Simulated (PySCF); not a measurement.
# IrCl4+: ligand-field states, part 2 of 2

PySCF 2.14.0. Atoms count from 0.

### Step 5. Ligand-field states: state-averaged CASSCF (bond length × 1.04)

The job: settings as JSON, then the geometry in Å.

```
{"job": {"kind": "lf", "basis": {"metal": "x2c-TZVPall", "ligand": "x2c-SVPall"}, "nevpt": true, "reuse": true}, "charge": 1, "metal": "Ir", "open_shell": "d4"}
Ir     0.000000     0.000000     0.000000
Cl     1.296959     1.296959     1.296960
Cl    -1.296959    -1.296959     1.296960
Cl    -1.296959     1.296959    -1.296960
Cl     1.296959    -1.296959    -1.296960
```

Level: state-averaged CASSCF of the metal d shell, SC-NEVPT2 on the averaged canonical orbitals, state-interaction spin-orbit coupling.

What it wrote:

```text
basis functions 153, electrons 144, active (4e, 5o)
start from the orbitals of the previous structure
stage 1: DIIS on the effective Fock matrix, level shift 0.30
cycle   1  E = -19665.6444085247  dE = -1.967e+04  max|g| = 4.640e+01
cycle   2  E = -19669.0020973584  dE = -3.358e+00  max|g| = 3.301e-01
cycle   3  E = -19668.0528329053  dE =  9.493e-01  max|g| = 2.782e-01
cycle   4  E = -19668.1443545229  dE = -9.152e-02  max|g| = 4.286e-01
cycle   5  E = -19668.9406487019  dE = -7.963e-01  max|g| = 3.145e-01
cycle   6  E = -19669.0914440896  dE = -1.508e-01  max|g| = 9.765e-02
cycle   7  E = -19669.0860626713  dE =  5.381e-03  max|g| = 1.510e-01
cycle   8  E = -19669.1005391010  dE = -1.448e-02  max|g| = 1.152e-01
cycle   9  E = -19669.1131257086  dE = -1.259e-02  max|g| = 6.775e-02
cycle  10  E = -19669.1181897579  dE = -5.064e-03  max|g| = 2.804e-02
...
cycle  33  E = -19669.1194324329  dE = -1.173e-08  max|g| = 1.050e-04
cycle  34  E = -19669.1194324393  dE = -6.366e-09  max|g| = 7.694e-05
cycle  35  E = -19669.1194324428  dE = -3.536e-09  max|g| = 5.682e-05
cycle  36  E = -19669.1194324454  dE = -2.638e-09  max|g| = 3.808e-05
cycle  37  E = -19669.1194324464  dE = -9.713e-10  max|g| = 2.909e-05
cycle  38  E = -19669.1194324471  dE = -6.876e-10  max|g| = 2.004e-05
cycle  39  E = -19669.1194324474  dE = -2.765e-10  max|g| = 1.486e-05
cycle  40  E = -19669.1194324475  dE = -1.673e-10  max|g| = 1.069e-05
stage 2: quasi-Newton rotations from the point of smallest gradient
cycle  42  E = -19669.1194324471  dE =  4.075e-10  max|g| = 2.040e-05
cycle  43  E = -19669.1194324477  dE = -5.712e-10  max|g| = 1.398e-06
converged average energy = -19669.1194324477

 mult deg   label        CASSCF/cm-1   NEVPT2/cm-1
   1   1   1A1                 0.0           0.0
   3   3   3T1              8226.6        7482.8
   3   3   3T2              9427.4        8802.4
   1   3   1T1             11892.1       10303.7
   5   3   5T2             10652.5       10553.1
   1   3   1T2             17195.5       13536.8
   3   2   3E              19805.9       16711.5
   3   3   3T2             20467.9       17514.5
   3   3   3T1             20231.1       17925.1
   3   3   3T1             23313.6       18894.6
   3   3   3T2             24629.0       19546.4
   1   2   1E              23695.4       20560.4
   1   1   1A1             24276.9       20625.8
   1   3   1T2             25173.5       20830.3
   1   1   1A2             25790.7       21454.8
   5   2   5E              24231.5       22155.9
   3   1   3A2             27333.1       22674.2
   1   3   1T1             28424.5       23436.4
   1   3   1T2             30918.9       23935.3
   3   3   3T1             29560.5       24343.5
   1   2   1E              31327.7       25487.5
   3   3   3T1             33927.4       27044.9
   3   3   3T2             34324.9       27632.1
   1   3   1T2             34288.0       27821.7
   3   2   3E              34216.9       28429.0
   1   2   1E              34989.8       28704.0
   3   1   3A1             37049.6       29206.4
   3   2   3E              40204.2       30102.0
   1   3   1T2             40050.5       30124.1
   3   1   3A2             43749.1       31160.0
   1   3   1T1             41857.3       31522.4
   1   1   1A2             41044.2       31553.6
   3   3   3T2             44213.0       31888.5
   1   1   1A1             40212.5       31955.8
   3   3   3T1             44779.8       32982.8
   1   1   1A1             46893.9       34422.0
   1   2   1E              49504.8       34690.2
   1   3   1T1             48759.1       35291.1
   1   3   1T2             48077.6       36522.7
   3   3   3T1             52199.5       39154.8
   1   2   1E              56205.5       40987.4
   1   3   1T2             64974.6       41132.3
   1   1   1A1             74211.3       44193.9

spin-orbit levels / cm-1
      0.00  x1  1A1 0.55 3T1 0.37 5T2 0.05
   8332.69  x2  3T1 0.61 5T2 0.33 3T1 0.04
   8332.71  x1  3T1 0.61 5T2 0.33 3T1 0.04
   8930.65  x1  1A1 0.35 5T2 0.30 3T1 0.16
   9892.84  x2  3T1 0.53 5T2 0.24 3T2 0.15
   9892.86  x1  3T1 0.53 5T2 0.24 3T2 0.15
  10352.29  x2  3T1 0.74 5T2 0.10 3T2 0.05
  10785.95  x1  3T2 0.88 3T2 0.05 3T2 0.04
  10844.92  x3  3T2 0.60 5T2 0.19 3T1 0.09
  10855.54  x3  3T2 0.51 1T1 0.20 5T2 0.16
  11464.20  x1  3T2 0.59 5T2 0.31
  11464.22  x1  3T2 0.59 5T2 0.31
  13052.74  x1  1T1 0.52 5T2 0.14 3T1 0.14
  13052.76  x2  1T1 0.52 5T2 0.14 3T1 0.14
  15127.76  x1  1T2 0.51 3T2 0.12 3E 0.10
  15127.78  x1  1T2 0.51 3T2 0.12 3E 0.10
  15127.79  x1  1T2 0.51 3T2 0.12 3E 0.10
  15728.45  x2  5T2 0.73 3T1 0.20
  15728.47  x1  5T2 0.73 3T1 0.20
  15922.89  x3  5T2 0.69 3T1 0.17 3T2 0.07
  16611.01  x3  5T2 0.64 1T2 0.12 3T2 0.12
  16768.48  x1  5T2 0.54 3T1 0.26 1A1 0.06
  16920.64  x2  5T2 0.52 3T1 0.17 3T2 0.17
  16920.66  x1  5T2 0.52 3T1 0.17 3T2 0.17
  17100.30  x1  5T2 0.50 3T2 0.25 3T1 0.12
  17100.32  x1  5T2 0.50 3T2 0.25 3T1 0.12
  20960.38  x1  3T1 0.28 5E 0.21 3T1 0.18
  21151.88  x1  3E 0.57 3T2 0.08 3T2 0.05
  21151.89  x2  3E 0.57 3T2 0.08 3T2 0.05
  21163.63  x2  3T1 0.46 3T2 0.25 5E 0.13
```

It took 21 s on 1 thread of Arm Neoverse V2, shared host; peak memory 0.43 GiB.

Warnings kept with the result: an active orbital is not mainly the metal shell.

An active orbital is only 51 % metal, under the run's own bar for a metal shell, so levels, ζ, ground spin and magnetism of this run may not be those of the metal's shell and are not read here.

### Step 6. Ligand-field states: state-averaged CASSCF (bond length × 1.08)

The job: settings as JSON, then the geometry in Å.

```
{"job": {"kind": "lf", "basis": {"metal": "x2c-TZVPall", "ligand": "x2c-SVPall"}, "nevpt": true, "reuse": true}, "charge": 1, "metal": "Ir", "open_shell": "d4"}
Ir     0.000000     0.000000     0.000000
Cl     1.346843     1.346843     1.346843
Cl    -1.346843    -1.346843     1.346843
Cl    -1.346843     1.346843    -1.346843
Cl     1.346843    -1.346843    -1.346843
```

Method: state-averaged CASSCF of the metal d shell, SC-NEVPT2 on the averaged canonical orbitals, state-interaction spin-orbit coupling.

What it wrote:

```text
basis functions 153, electrons 144, active (4e, 5o)
start from the orbitals of the previous structure
stage 1: DIIS on the effective Fock matrix, level shift 0.30
cycle   1  E = -19668.5771731515  dE = -1.967e+04  max|g| = 1.621e+01
cycle   2  E = -19669.0782972346  dE = -5.011e-01  max|g| = 1.417e-01
cycle   3  E = -19668.1723126453  dE =  9.060e-01  max|g| = 2.531e-01
cycle   4  E = -19668.2279593645  dE = -5.565e-02  max|g| = 1.674e-01
cycle   5  E = -19668.2727879403  dE = -4.483e-02  max|g| = 7.324e-02
cycle   6  E = -19668.3654230602  dE = -9.264e-02  max|g| = 3.473e-01
cycle   7  E = -19668.6917698998  dE = -3.263e-01  max|g| = 3.942e-01
cycle   8  E = -19668.9623370911  dE = -2.706e-01  max|g| = 2.785e-01
cycle   9  E = -19669.0502704067  dE = -8.793e-02  max|g| = 1.359e-01
cycle  10  E = -19669.0730787364  dE = -2.281e-02  max|g| = 6.684e-02
cycle  11  E = -19669.0790331378  dE = -5.954e-03  max|g| = 5.789e-02
cycle  12  E = -19669.0799853846  dE = -9.522e-04  max|g| = 5.559e-02
cycle  13  E = -19669.0840847819  dE = -4.099e-03  max|g| = 4.974e-02
cycle  14  E = -19669.0876813367  dE = -3.597e-03  max|g| = 4.015e-02
cycle  15  E = -19669.0927584322  dE = -5.077e-03  max|g| = 3.270e-02
stage 2: quasi-Newton rotations from the point of smallest gradient
cycle  17  E = -19669.0974749824  dE = -4.717e-03  max|g| = 2.455e-02
cycle  19  E = -19669.0989562392  dE = -1.481e-03  max|g| = 1.000e-02
cycle  20  E = -19669.0993039380  dE = -3.477e-04  max|g| = 4.234e-03
cycle  21  E = -19669.0993370052  dE = -3.307e-05  max|g| = 1.702e-03
cycle  22  E = -19669.0993416615  dE = -4.656e-06  max|g| = 5.946e-04
cycle  23  E = -19669.0993424899  dE = -8.284e-07  max|g| = 3.789e-04
cycle  24  E = -19669.0993428967  dE = -4.068e-07  max|g| = 1.699e-04
cycle  25  E = -19669.0993429861  dE = -8.938e-08  max|g| = 2.728e-05
cycle  26  E = -19669.0993429909  dE = -4.824e-09  max|g| = 9.412e-06
converged average energy = -19669.0993429909

 mult deg   label        CASSCF/cm-1   NEVPT2/cm-1
   1   1   1A1                 0.0           0.0
   3   3   3T1              6965.4        7010.2
   3   3   3T2              8188.4        8464.7
   5   3   5T2              8244.0        9340.9
   1   3   1T1             10726.2        9866.0
   1   3   1T2             15581.6       13155.3
   3   2   3E              17269.7       15448.8
   3   3   3T2             18108.7       16377.7
   3   3   3T1             18172.0       16926.7
   3   3   3T1             20943.5       17686.4
   3   3   3T2             22212.5       18523.2
   1   2   1E              21536.2       19536.9
   1   1   1A1             22099.5       19585.0
   1   3   1T2             23209.3       19612.3
   5   2   5E              20854.1       20441.7
   1   1   1A2             23515.4       20512.3
   3   1   3A2             24994.0       21304.5
   1   3   1T1             26346.3       22440.8
   1   3   1T2             28334.0       22849.3
   3   3   3T1             27248.2       23633.1
   1   2   1E              29395.7       24492.5
   3   3   3T1             31089.0       25026.9
   3   3   3T2             31128.2       25616.3
   3   2   3E              30916.1       26634.3
   1   3   1T2             31898.3       26782.1
   3   1   3A1             34285.8       27185.2
   1   2   1E              32496.2       27577.3
   3   2   3E              37074.5       28034.8
   1   3   1T2             37575.8       28229.9
   3   1   3A2             41242.2       29230.7
   1   3   1T1             38612.2       29463.5
   1   1   1A2             38397.9       29498.9
   3   3   3T2             41426.2       29634.7
   1   1   1A1             37454.6       30449.3
   3   3   3T1             41813.6       30844.6
   1   1   1A1             44627.1       32466.6
   1   2   1E              47143.6       32924.5
   1   3   1T1             45979.6       33051.2
   1   3   1T2             44842.9       34067.0
   3   3   3T1             48488.0       36005.0
   1   2   1E              52488.0       37607.3
   1   3   1T2             61883.1       37805.5
   1   1   1A1             71274.0       40140.8

spin-orbit levels / cm-1
      0.00  x1  1A1 0.50 3T1 0.39 5T2 0.06
   7827.85  x1  3T1 0.56 5T2 0.37 3T1 0.04
   7827.87  x1  3T1 0.56 5T2 0.37 3T1 0.04
   7827.91  x1  3T1 0.56 5T2 0.37 3T1 0.04
   8481.18  x1  1A1 0.37 5T2 0.32 3T1 0.11
   9520.06  x3  3T1 0.50 5T2 0.29 3T2 0.13
  10092.58  x2  3T1 0.70 5T2 0.15 1E 0.04
  10489.51  x2  3T2 0.47 1T1 0.20 5T2 0.20
  10489.54  x1  3T2 0.47 1T1 0.20 5T2 0.20
  10565.85  x2  3T2 0.58 5T2 0.23 3T1 0.06
  10565.87  x1  3T2 0.58 5T2 0.23 3T1 0.06
  10606.25  x1  3T2 0.86 3T2 0.05 3T2 0.04
  11160.97  x2  3T2 0.55 5T2 0.33
  12739.64  x3  1T1 0.48 5T2 0.20 3T1 0.14
  14668.78  x1  1T2 0.39 5T2 0.17 3T2 0.12
  14668.81  x2  1T2 0.39 5T2 0.17 3T2 0.12
  15037.02  x2  5T2 0.66 3T1 0.24 3T1 0.04
  15037.05  x1  5T2 0.66 3T1 0.24 3T1 0.04
  15267.63  x1  5T2 0.62 3T1 0.22 3T2 0.08
  15267.65  x1  5T2 0.62 3T1 0.22 3T2 0.08
  15267.69  x1  5T2 0.62 3T1 0.22 3T2 0.08
  16117.15  x3  5T2 0.52 1T2 0.18 3T2 0.14
  16141.25  x1  5T2 0.50 3T1 0.26 1A1 0.08
  16393.38  x2  5T2 0.45 3T2 0.21 3T1 0.17
  16393.40  x1  5T2 0.45 3T2 0.21 3T1 0.17
  16643.81  x2  5T2 0.42 3T2 0.30 3T1 0.13
  19950.27  x1  5E 0.21 3T1 0.19 3T1 0.18
  20263.79  x2  3T1 0.42 3T2 0.22 5E 0.17
  20264.50  x2  3E 0.50 3T2 0.11 3T2 0.06
  20264.52  x1  3E 0.50 3T2 0.11 3T2 0.06
```

Run time: 16 s. Hardware: 1 thread of Arm Neoverse V2, shared host; peak memory 0.43 GiB.

Warnings kept with the result: an active orbital is not mainly the metal shell.

An active orbital is only 51 % metal, under the run's own bar for a metal shell, so levels, ζ, ground spin and magnetism of this run may not be those of the metal's shell and are not read here.

### Step 7. What came out

What follows sums up all 2 parts.

```
           quantity                          value
ligand-field states  no level gives a usable value
```

What this shows: Steps 2, 3, 4, 5, 6 are set aside: its active space failed the test for the metal's shell.
